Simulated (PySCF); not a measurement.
# CH7BFP: core binding energies at several levels of theory, part 3 of 3

PySCF 2.14.0. Atoms count from 0.

## 10. Core holes by ΔSCF: SCAN, non-relativistic

The job: settings as JSON, then the geometry in Å.

```
{"job": {"kind": "xps", "x2c": false}, "charge": 0, "multiplicity": 1}
F     -0.826176    -1.593284    -0.761538
C     -1.287547    -0.682730     0.199079
B     -0.494453     0.710942     0.069869
P      1.377033     0.235515    -0.145280
H     -2.369756    -0.539967     0.035302
H     -1.171435    -1.169159     1.184760
H     -0.693820     1.323452    -0.970533
H     -0.520771     1.429350     1.058656
H      1.994972    -0.599576     0.819847
H      2.294310     1.311611    -0.170094
H      1.735080    -0.442319    -1.332197
```

Method: delta-SCF UKS SCAN, pcX-2 on the ionised atom, pcseg-1 elsewhere, non-relativistic.

The log of the run:

```text
ground state, core basis on atom 0 (F), 126 functions
  cycle   1  E = -508.22740647  |g| = 5.83e-01
  cycle   2  E = -508.14090700  |g| = 9.44e-01
  cycle   3  E = -508.30032505  |g| = 1.03e-01
  cycle   4  E = -508.30215797  |g| = 5.02e-02
  cycle   5  E = -508.30280245  |g| = 8.59e-03
  cycle   6  E = -508.30281878  |g| = 3.01e-03
  cycle   7  E = -508.30281958  |g| = 8.78e-04
  cycle   8  E = -508.30282039  |g| = 1.21e-04
  E(ground) = -508.32622698 Eh
hole in F 1s of atom 0
  cycle   1  E = -482.01398425  |g| = 2.57e+00
  cycle   2  E = -481.70726868  |g| = 2.24e+00
  cycle   3  E = -482.80897809  |g| = 4.47e-01
  cycle   4  E = -482.86810162  |g| = 2.49e-01
  cycle   5  E = -482.90399508  |g| = 4.29e-02
  cycle   6  E = -482.90484324  |g| = 1.02e-02
  cycle   7  E = -482.90489935  |g| = 3.25e-03
  cycle   8  E = -482.90490556  |g| = 9.20e-04
  cycle   9  E = -482.90490517  |g| = 2.53e-04
  E(ion) = -482.93428517 Eh   <S^2> = 0.7571   hole on atom = 1.000   binding energy = 690.950 eV
ground state, core basis on atom 1 (C), 126 functions
  cycle   1  E = -508.26393631  |g| = 6.55e-02
  cycle   2  E = -508.26301934  |g| = 9.30e-02
  cycle   3  E = -508.26434273  |g| = 1.39e-02
  cycle   4  E = -508.26437064  |g| = 4.93e-03
  cycle   5  E = -508.26437766  |g| = 6.05e-04
  cycle   6  E = -508.26437765  |g| = 8.03e-05
  E(ground) = -508.28525211 Eh
hole in C 1s of atom 1
  cycle   1  E = -496.99263226  |g| = 1.50e+00
  cycle   2  E = -495.56100416  |g| = 2.18e+00
  cycle   3  E = -497.45574792  |g| = 4.42e-01
  cycle   4  E = -497.50823245  |g| = 3.18e-01
  cycle   5  E = -497.54329345  |g| = 1.01e-01
  cycle   6  E = -497.54639257  |g| = 2.10e-02
  cycle   7  E = -497.54666998  |g| = 7.31e-03
  cycle   8  E = -497.54671248  |g| = 2.70e-03
  cycle   9  E = -497.54671891  |g| = 1.43e-03
  cycle  10  E = -497.54672204  |g| = 4.30e-04
  E(ion) = -497.56797480 Eh   <S^2> = 0.7715   hole on atom = 1.000   binding energy = 291.632 eV
ground state, core basis on atom 2 (B), 126 functions
  cycle   1  E = -508.25411218  |g| = 4.04e-02
  cycle   2  E = -508.25402712  |g| = 2.92e-02
  cycle   3  E = -508.25424367  |g| = 1.15e-02
  cycle   4  E = -508.25428533  |g| = 1.66e-03
  cycle   5  E = -508.25428495  |g| = 7.95e-04
  cycle   6  E = -508.25428529  |g| = 1.05e-04
  E(ground) = -508.27683592 Eh
hole in B 1s of atom 2
  cycle   1  E = -500.70367219  |g| = 1.18e+00
  cycle   2  E = -500.10293756  |g| = 1.49e+00
  cycle   3  E = -501.08148233  |g| = 2.94e-01
  cycle   4  E = -501.11290492  |g| = 1.91e-01
  cycle   5  E = -501.12435763  |g| = 3.90e-02
  cycle   6  E = -501.12499774  |g| = 8.72e-03
  cycle   7  E = -501.12504338  |g| = 5.05e-03
  cycle   8  E = -501.12506218  |g| = 1.79e-03
  cycle   9  E = -501.12506680  |g| = 8.55e-04
  cycle  10  E = -501.12506708  |g| = 3.26e-04
  E(ion) = -501.14915551 Eh   <S^2> = 0.7734   hole on atom = 1.000   binding energy = 193.954 eV
ground state, core basis on atom 3 (P), 137 functions
  cycle   1  E = -508.29367714  |g| = 4.26e-02
  cycle   2  E = -508.29357241  |g| = 3.98e-02
  cycle   3  E = -508.29392074  |g| = 7.50e-03
  cycle   4  E = -508.29393293  |g| = 4.21e-03
  cycle   5  E = -508.29393591  |g| = 9.03e-04
  cycle   6  E = -508.29393497  |g| = 1.10e-04
  E(ground) = -508.28575424 Eh
hole in P 1s of atom 3
  cycle   1  E = -428.29920798  |g| = 4.68e+00
  cycle   2  E = -425.82290350  |g| = 2.97e+00
  cycle   3  E = -422.86917589  |g| = 2.76e+00
  cycle   4  E = -429.30952714  |g| = 4.70e-01
  cycle   5  E = -429.33568800  |g| = 4.24e-01
  cycle   6  E = -429.42326459  |g| = 8.09e-02
  cycle   7  E = -429.42537062  |g| = 4.03e-02
  cycle   8  E = -429.42599930  |g| = 5.12e-03
  cycle   9  E = -429.42601271  |g| = 2.37e-03
  cycle  10  E = -429.42601542  |g| = 7.91e-04
  cycle  11  E = -429.42601681  |g| = 2.32e-04
  E(ion) = -429.41844609 Eh   <S^2> = 0.7520   hole on atom = 1.000   binding energy = 2146.089 eV
hole in P 2p of atom 3
  cycle   1  E = -502.81170080  |g| = 1.38e+00
  cycle   2  E = -501.37092247  |g| = 1.91e+00
  cycle   3  E = -502.98939690  |g| = 5.76e-01
  cycle   4  E = -503.18003881  |g| = 1.58e-01
  cycle   5  E = -503.18563502  |g| = 8.92e-02
  cycle   6  E = -503.18955966  |g| = 3.43e-02
  cycle   7  E = -503.18995203  |g| = 1.29e-02
  cycle   8  E = -503.19003325  |g| = 2.65e-03
  cycle   9  E = -503.19003884  |g| = 9.54e-04
  cycle  10  E = -503.19003842  |g| = 4.32e-04
  E(ion) = -503.19218022 Eh   <S^2> = 0.7533   hole on atom = 1.002   binding energy = 138.603 eV
  2p3/2 = 138.388 eV   2p1/2 = 139.270 eV
```

Run time: 21 s. Hardware: 1 thread of Arm Neoverse V1, shared host; peak memory 0.48 GiB.

Binding energies by hole, beside the orbital energy of the ground state; the difference holds orbital relaxation and, for a density functional, its self-interaction error:

```
     hole  stands for                  environment  ΔSCF (eV; 2p as the shell's mean)  −ε (eV)   ⟨S²⟩
F1s on F0          F0    fluorine on an sp3 carbon                             690.95    665.0  0.757
C1s on C1          C1    sp3 CH2 bonded to B and F                             291.63    274.4  0.772
B1s on B2          B2    boron bonded to C, P, 2 H                             193.95    178.5  0.773
P1s on P3          P3  phosphorus bonded to B, 3 H                            2146.09   2088.8  0.752
P2p on P3          P3  phosphorus bonded to B, 3 H                             138.68    127.4  0.753
```

With the spin-orbit splitting: P3 2p3/2 138.39, 2p1/2 139.27 eV. The table gives each 2p level as the mean over the whole 2p shell (two parts 2p3/2, one part 2p1/2), which differs a little from the single hole in the log.

## 11. Outcome

The summary covers parts 1 to 3.

| quantity | value |
| --- | --- |
| point group | C1 |
| rotational constants (main isotopes) | 9.99, 3.37, 2.76 GHz |
| F1s binding energies, SCAN/pcX-2 | F0 691.59 eV |
| C1s binding energies, SCAN/pcX-2 | C1 291.73 eV |
| B1s binding energies, SCAN/pcX-2 | B2 194.00 eV |
| P1s binding energies, SCAN/pcX-2 | P3 2151.94 eV |
| P2p binding energies, SCAN/pcX-2 | P3 138.64 eV |
| F1s binding energies, B3LYP/pcX-2 | F0 691.29 eV |
| C1s binding energies, B3LYP/pcX-2 | C1 291.80 eV |
| B1s binding energies, B3LYP/pcX-2 | B2 194.24 eV |
| P1s binding energies, B3LYP/pcX-2 | P3 2150.25 eV |
| P2p binding energies, B3LYP/pcX-2 | P3 138.49 eV |
| F1s binding energies, PBE0/pcX-2 | F0 690.69 eV |
| C1s binding energies, PBE0/pcX-2 | C1 291.25 eV |
| B1s binding energies, PBE0/pcX-2 | B2 193.56 eV |
| P1s binding energies, PBE0/pcX-2 | P3 2149.50 eV |
| P2p binding energies, PBE0/pcX-2 | P3 138.22 eV |
| F1s binding energies, PBE/pcX-2 | F0 690.48 eV |
| C1s binding energies, PBE/pcX-2 | C1 290.81 eV |
| B1s binding energies, PBE/pcX-2 | B2 193.26 eV |
| P1s binding energies, PBE/pcX-2 | P3 2148.15 eV |
| P2p binding energies, PBE/pcX-2 | P3 137.76 eV |
| F1s binding energies, HF/pcX-2 | F0 690.60 eV |
| C1s binding energies, HF/pcX-2 | C1 291.73 eV |
| B1s binding energies, HF/pcX-2 | B2 193.76 eV |
| P1s binding energies, HF/pcX-2 | P3 2153.11 eV |
| P2p binding energies, HF/pcX-2 | P3 138.32 eV |
| F1s binding energies, SCAN/pcX-1 | F0 691.66 eV |
| C1s binding energies, SCAN/pcX-1 | C1 291.73 eV |
| B1s binding energies, SCAN/pcX-1 | B2 193.99 eV |
| P1s binding energies, SCAN/pcX-1 | P3 2152.02 eV |
| P2p binding energies, SCAN/pcX-1 | P3 138.83 eV |
| F1s binding energies, SCAN/def2-TZVP | F0 692.31 eV |
| C1s binding energies, SCAN/def2-TZVP | C1 292.11 eV |
| B1s binding energies, SCAN/def2-TZVP | B2 194.37 eV |
| P1s binding energies, SCAN/def2-TZVP | P3 2155.97 eV |
| P2p binding energies, SCAN/def2-TZVP | P3 138.94 eV |
| F1s binding energies, SCAN/pcX-2, non-relativistic | F0 690.95 eV |
| C1s binding energies, SCAN/pcX-2, non-relativistic | C1 291.63 eV |
| B1s binding energies, SCAN/pcX-2, non-relativistic | B2 193.95 eV |
| P1s binding energies, SCAN/pcX-2, non-relativistic | P3 2146.09 eV |
| P2p binding energies, SCAN/pcX-2, non-relativistic | P3 138.68 eV |

What this shows: The optimisation took 15 steps and gained 0.254 eV; among the close pairs (by a distance rule), P3–H9 changed most, from 1.354 to 1.414 Å.
